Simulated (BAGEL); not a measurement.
# SiH2Se2 (SMILES [SiH2]1[Se][Se]1): HF/def2-SVP (density fitting with qzvpp-jkfit)

What is the vertical singlet–triplet gap of SiH2Se2 at HF/def2-SVP (density fitting with qzvpp-jkfit)? 

The results are computed with BAGEL 1.2.2.

4 further runs of the same task are left out: 4 set aside as unsound or not needed.

### 1 Starting point

SiH2Se2: 5 atoms, total charge 0, spin state singlet. SMILES: `[SiH2]1[Se][Se]1`. The shape is that of a PBE0-D4/def2-TZVP optimisation.

Bond lengths: Si1–Se2 2.240 Å, Si1–Se3 2.240 Å, Se2–Se3 2.424 Å, Si1–H4 1.478 Å, Si1–H5 1.478 Å. Angles: Si1–Se2–Se3 57.2°, Se2–Si1–Se3 65.5°, Si1–Se3–Se2 57.3°, Se2–Si1–H4 117.6°, Se2–Si1–H5 117.6°, Se3–Si1–H4 117.6°, Se3–Si1–H5 117.7°, H4–Si1–H5 113.0°.

### 2 A single-point energy at HF/def2-SVP (density fitting with qzvpp-jkfit)

File job.json:

```json
{ "bagel": [

{
  "title": "molecule",
  "basis": "svp",
  "df_basis": "qzvpp-jkfit",
  "angstrom": true,
  "geometry": [
    { "atom": "Si", "xyz": [   -0.285700,    0.210100,   -0.219600 ] },
    { "atom": "Se", "xyz": [    0.766600,   -0.161600,    1.722700 ] },
    { "atom": "Se", "xyz": [    1.269100,   -1.400500,   -0.298800 ] },
    { "atom": "H", "xyz": [   -1.702600,   -0.198700,   -0.321300 ] },
    { "atom": "H", "xyz": [    0.002500,    1.477000,   -0.924400 ] }
  ]
},
{
  "title": "hf",
  "charge": 0
},
{
  "title": "print",
  "file": "orbitals.molden",
  "orbitals": true
}

]}
```

Started as:

```bash
BAGEL_NUM_THREADS=1 BAGEL job.json > job.out
```

The log of the run:

```text
* using 1 threads per process

  ===============================================================
  ===============================================================

  *** Geometry ***

  { "atom" : "Si", "xyz" : [     -0.539895,      0.397031,     -0.414984 ] },
  { "atom" : "Se", "xyz" : [      1.448664,     -0.305380,      3.255431 ] },
  { "atom" : "Se", "xyz" : [      2.398251,     -2.646561,     -0.564650 ] },
  { "atom" : "H", "xyz" : [     -3.217448,     -0.375489,     -0.607169 ] },
  { "atom" : "H", "xyz" : [      0.004724,      2.791125,     -1.746863 ] },

  Number of auxiliary basis functions:      696

  Since a DF basis is specified, we compute 2- and 3-index integrals:
    o Being stored without compression. Storage requirement is 0.047 GB

  Number of basis functions:       92
  Number of electrons      :       84

    * METHOD: MOLECULE                             0.53

  *** RHF ***

  === Nuclear Repulsion ===
   509.9885070595

      * DIIS with orbital gradients will be used.

  === RHF iteration (svp) ===
      0      -5089.09197153          0.00651109           0.22
      1      -5089.12593948          0.00270200           0.20
      2      -5089.13226331          0.00084318           0.21
      3      -5089.13303428          0.00015307           0.21
      4      -5089.13307220          0.00006372           0.21
      5      -5089.13308421          0.00002867           0.20
      6      -5089.13308713          0.00000723           0.21
      7      -5089.13308727          0.00000193           0.21
      8      -5089.13308728          0.00000063           0.20
      9      -5089.13308728          0.00000015           0.21
     10      -5089.13308728          0.00000006           0.20
     11      -5089.13308728          0.00000002           0.20
     12      -5089.13308728          0.00000001           0.20
    * SCF iteration converged.

    * Permanent dipole moment:
           (    0.640673,    -0.487172,     0.457898) a.u.

    * METHOD: HF                                   3.02

    * METHOD: PRINT                                0.02

  ===============================================================
```

It took 3.9 s on 1 thread of Arm Neoverse V1, shared host; peak memory 0.21 GiB.

### 3 The triplet

File hf.json:

```json
{ "bagel": [

{
  "title": "molecule",
  "basis": "svp",
  "df_basis": "qzvpp-jkfit",
  "angstrom": true,
  "geometry": [
    { "atom": "Si", "xyz": [   -0.285700,    0.210100,   -0.219600 ] },
    { "atom": "Se", "xyz": [    0.766600,   -0.161600,    1.722700 ] },
    { "atom": "Se", "xyz": [    1.269100,   -1.400500,   -0.298800 ] },
    { "atom": "H", "xyz": [   -1.702600,   -0.198700,   -0.321300 ] },
    { "atom": "H", "xyz": [    0.002500,    1.477000,   -0.924400 ] }
  ]
},
{
  "title": "uhf",
  "nopen": 2
},
{
  "title": "print",
  "file": "orbitals.molden",
  "orbitals": true
}

]}
```

Started as:

```bash
BAGEL_NUM_THREADS=1 BAGEL hf.json > hf.out
```

The log of the run:

```text
* using 1 threads per process

  ===============================================================
  ===============================================================

  *** Geometry ***

  { "atom" : "Si", "xyz" : [     -0.539895,      0.397031,     -0.414984 ] },
  { "atom" : "Se", "xyz" : [      1.448664,     -0.305380,      3.255431 ] },
  { "atom" : "Se", "xyz" : [      2.398251,     -2.646561,     -0.564650 ] },
  { "atom" : "H", "xyz" : [     -3.217448,     -0.375489,     -0.607169 ] },
  { "atom" : "H", "xyz" : [      0.004724,      2.791125,     -1.746863 ] },

  Number of auxiliary basis functions:      696

  Since a DF basis is specified, we compute 2- and 3-index integrals:
    o Being stored without compression. Storage requirement is 0.047 GB

  Number of basis functions:       92
  Number of electrons      :       84

    * METHOD: MOLECULE                             0.53

  *** Open-shell HF ***

  === Nuclear Repulsion ===
   509.9885070595

      * DIIS with orbital gradients will be used.

  === UHF iteration (svp) ===
      0      -5089.01524773          0.01277771           0.43
      1      -5089.05645730          0.00532746           0.41
      2      -5089.06351366          0.00298748           0.42
      3      -5089.06541590          0.00043586           0.43
      4      -5089.06577121          0.00012822           0.42
      5      -5089.06582067          0.00006895           0.42
      6      -5089.06586174          0.00002361           0.42
      7      -5089.06586737          0.00000908           0.43
      8      -5089.06586840          0.00000384           0.42
      9      -5089.06586862          0.00000126           0.42
     10      -5089.06586866          0.00000046           0.42
     11      -5089.06586867          0.00000024           0.43
     12      -5089.06586867          0.00000017           0.42
     13      -5089.06586868          0.00000012           0.43
     14      -5089.06586868          0.00000007           0.43
     15      -5089.06586868          0.00000005           0.41
     16      -5089.06586868          0.00000005           0.43
     17      -5089.06586868          0.00000004           0.43
     18      -5089.06586868          0.00000004           0.42
     19      -5089.06586868          0.00000003           0.41
     20      -5089.06586868          0.00000002           0.41
     21      -5089.06586868          0.00000001           0.43
     22      -5089.06586868          0.00000001           0.42
    * SCF iteration converged.

    * S^2 (UHF) is 2.0430

    * Permanent dipole moment:
           (    0.563700,    -0.428750,     0.402609) a.u.

    * METHOD: UHF                                 10.06

    * METHOD: PRINT                                0.02

  ===============================================================
```

It took 11 s on 1 thread of Arm Neoverse V1, shared host; peak memory 0.21 GiB.

### 4 Outcome

Level: HF/def2-SVP (density fitting with qzvpp-jkfit).

| quantity | value |
| --- | --- |
| singlet: total energy | -5089.13309 Eh |
| singlet: dipole moment | 2.35 D |
| singlet: HOMO energy | -8.62 eV |
| singlet: LUMO energy | 1.32 eV |
| singlet: HOMO–LUMO gap | 9.95 eV |
| triplet: total energy | -5089.06587 Eh |
| triplet: dipole moment | 2.07 D |
| triplet: ⟨S²⟩ | 2.043 |
| vertical energy of the triplet above the singlet | 1.829 eV |

What this shows: At this shape the triplet lies 1.83 eV (176 kJ/mol) above the singlet.
